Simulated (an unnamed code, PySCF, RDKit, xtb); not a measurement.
# Which structure has the formula CaBO?

Task: start from the formula CaBO (odd number of electrons), draw up candidate structures, narrow them down in stages, and characterise the one that lies lowest at 298.15 K.

Plan: many cheap relaxations first (GFN2-xTB), then density-functional screening, relaxation at PBE0-D3(BJ)/pcseg-1, vibrations and a final energy. The numbers are computed, not measured.

6 further runs of the same task are left out: 6 set aside as unsound or not needed.

### 1 Candidates

A program enumerates the bonding patterns with one Lewis structure each (two rings at most, one unusual centre or charged pair), with their diastereomers. O–O, O–halogen and N–halogen bonds and N–N–N chains are not drawn. That gives 3 candidates.

```
label        SMILES     spin
 c324     O=[B][Ca]  doublet
 c514    [B][O][Ca]  doublet
 c891  [B]1[O][Ca]1  doublet
```

Candidates are built by distance geometry, with a force field where one applies, in up to four conformers (letters a to d). 2 starts with atoms placed at random are added, to find patterns that the rules miss.

### 2 Search with GFN2-xTB

All 8 starts are relaxed the same way. One of them, c324a (enumerated, embedded by distance geometry and UFF), in full:

The input, start.xyz:

```xyz
3
c324a
B      0.417189    -0.628730    -0.403350
Ca     0.488983     1.481820    -1.498935
O     -0.247034    -1.356433     0.460396
```

The run is started by

```
xtb start.xyz --gfn 2 --opt --uhf 1
```

Log (excerpt; [...] marks lines left out):

```text
* xtb version 6.7.1
[...]
          :  # basis functions                  18          :
[...]
          :  # electrons                        11          :
[...]
          :  Hamiltonian                  GFN2-xTB          :
[...]
          :  net charge                          0          :
          :  unpaired electrons                  1          :
[...]
   *** convergence criteria satisfied after 26 iterations ***
[...]
   *** GEOMETRY OPTIMIZATION CONVERGED AFTER 20 ITERATIONS ***
[...]
   *** convergence criteria satisfied after 3 iterations ***
[...]
         ::                     SUMMARY                     ::
         :::::::::::::::::::::::::::::::::::::::::::::::::::::
         :: total energy              -5.744399045872 Eh    ::
         :: gradient norm              0.000213862757 Eh/a0 ::
         :: HOMO-LUMO gap              3.052908584854 eV    ::
         ::.................................................::
         :: SCC energy                -5.790710757744 Eh    ::
         :: -> isotropic ES            0.054757845919 Eh    ::
         :: -> anisotropic ES          0.003173840971 Eh    ::
         :: -> anisotropic XC         -0.001605780031 Eh    ::
         :: -> dispersion             -0.001061128512 Eh    ::
         :: repulsion energy           0.046311711872 Eh    ::
         :: add. restraining           0.000000000000 Eh    ::
         :: total charge               0.000000000000 e     ::
         :::::::::::::::::::::::::::::::::::::::::::::::::::::
[...]
         6        1.0000           -0.2228064              -6.0629 (HOMO)
         7                         -0.1106141              -3.0100 (LUMO)
[...]
          | TOTAL ENERGY               -5.744399045872 Eh   |
          | GRADIENT NORM               0.000213862757 Eh/α |
          | HOMO-LUMO GAP               3.052908584854 eV   |
           -------------------------------------------------
[...]
```

### 3 Distinct minima at GFN2-xTB

8 of the 8 relaxations converged; 7 ended on a minimum already found. 1 distinct structure remains:

```
label             start  SMILES after     spin  energy (kcal/mol)
c514a  drawn and random  [B]1[O][Ca]1  doublet                0.0
```

GFN2-xTB has no spin polarisation, so it can't rank spin states and is rough for open shells.

### 4 Second filter: single points

A choice of the minima (the low ones first, few conformers of a pattern, up to a cap) and the lowest that fell apart get a single point at r2SCAN-D4/def2-SVP on the tight-binding geometry, and one at HF/STO-3G for comparison. The first, c514a:

The input, input.yaml:

```yaml
crystal:
  periodic: [false, false, false]
  atoms:
    - {symbol: B, position_ang: [-0.369199, -2.265681, 0.183659]}
    - {symbol: Ca, position_ang: [-2.527019, -1.444451, 0.665595]}
    - {symbol: O, position_ang: [-0.849878, -2.419051, 1.299506]}
basis:
  gaussian:
    orbitals: def2-SVP
magnetization:
  spin_polarized: true
  initial_magnetization: 1
hamiltonian:
  xc: {name: r2SCAN}
  dispersion: d4
scf:
  lower_state_search: off
```

The run is started by

```
dft run input.yaml --threads 1 --pin off --max-ram 2610MiB --events-out events.jsonl --progress --plain --runs-dir runs
```

Log (excerpt; [...] marks lines left out):

```text
Warning: RAYON_NUM_THREADS=1 ignored (pool sized by the plan → 1); use --threads N
Functional definition: r2SCAN
  name "r2SCAN"
[...]
581 factors; their error is unknown
[...]
mean field -21154.49304434 eV, -777.4132803491 hartree, gradient 3.8e-6 eV, S^2 0.756163; 0 other end points of the search recorded, 0 dependent functions left out
reference -21154.49308730 eV, -777.4132819280 hartree; 17, 16 occupied and 35, 36 virtual orbitals, 581 factors
Total energy: -21154.50390414 eV, -777.4136794394 hartree
Checks for a lower state left out: stability, starts, cluster_reference, orbital_swaps, neighbouring_geometries, increment
```

It took 3.3 s on 1 thread of Arm Neoverse V1, shared host.

Relative energies in kcal/mol, each column from its lowest structure that stays in one piece:

```
label        SMILES     spin  GFN2-xTB  HF/STO-3G  r2SCAN-D4/def2-SVP
c514a  [B]1[O][Ca]1  doublet       0.0        0.0                 0.0
```

### 5 A second chance for lost patterns

Some ordinary bonding patterns rearranged or fell apart under GFN2-xTB. Their starts are relaxed at r2SCAN-D4/def2-SVP instead (label ending in r). The first, c324ar:

The input, input.yaml:

```yaml
crystal:
  periodic: [false, false, false]
  atoms:
    - symbol: B
      position_ang: [0.417189, -0.628730, -0.403350]
    - symbol: Ca
      position_ang: [0.488983, 1.481820, -1.498935]
    - symbol: O
      position_ang: [-0.247034, -1.356433, 0.460396]
basis:
  gaussian:
    orbitals: def2-SVP
magnetization:
  spin_polarized: true
  initial_magnetization: 1
hamiltonian:
  xc: r2scan
  dispersion: d4
relax:
  f_tol: 0.01
```

The run is started by

```
dft run input.yaml --threads 1 --pin off --max-ram 2610MiB --events-out events.jsonl --progress --plain --runs-dir runs
```

Log (excerpt; [...] marks lines left out):

```text
Warning: RAYON_NUM_THREADS=1 ignored (pool sized by the plan → 1); use --threads N
[...]
Functional definition: r2SCAN
  name "r2SCAN"
[...]
581 factors; their error is unknown
[...]
mean field -21154.16367799 eV, -777.4011763592 hartree, gradient 3.5e-5 eV, S^2 0.750804; 2 other end points of the search recorded, 0 dependent functions left out
[...]
reference -21154.16371237 eV, -777.4011776224 hartree; 17, 16 occupied and 35, 36 virtual orbitals, 581 factors
[...]
reference -21154.67191921 eV, -777.4198538792 hartree; 17, 16 occupied and 35, 36 virtual orbitals, 581 factors
Total energy: -21154.68886016 eV, -777.4204764477 hartree
Atom 0 at     0.140070    -0.539624    -0.236691 Å, force    -0.000730     0.001571    -0.000220 eV/Å
Atom 1 at     0.596357     1.577082    -1.627527 Å, force     0.000071    -0.001261     0.000568 eV/Å
Atom 2 at    -0.077289    -1.540801     0.422329 Å, force     0.000659    -0.000310    -0.000348 eV/Å
Dipole moment:     0.243906     1.129573    -0.742526 e Å
```

Run time: 36 s. Hardware: 1 thread of Arm Neoverse V1, shared host.

Energies at r2SCAN-D4/def2-SVP after that relaxation, from the lowest structure of the screen (which was not relaxed at this level):

```
 label     SMILES     spin  energy (kcal/mol)
c324ar  O=[B][Ca]  doublet               -4.3
```

[end of part 1 of 3]
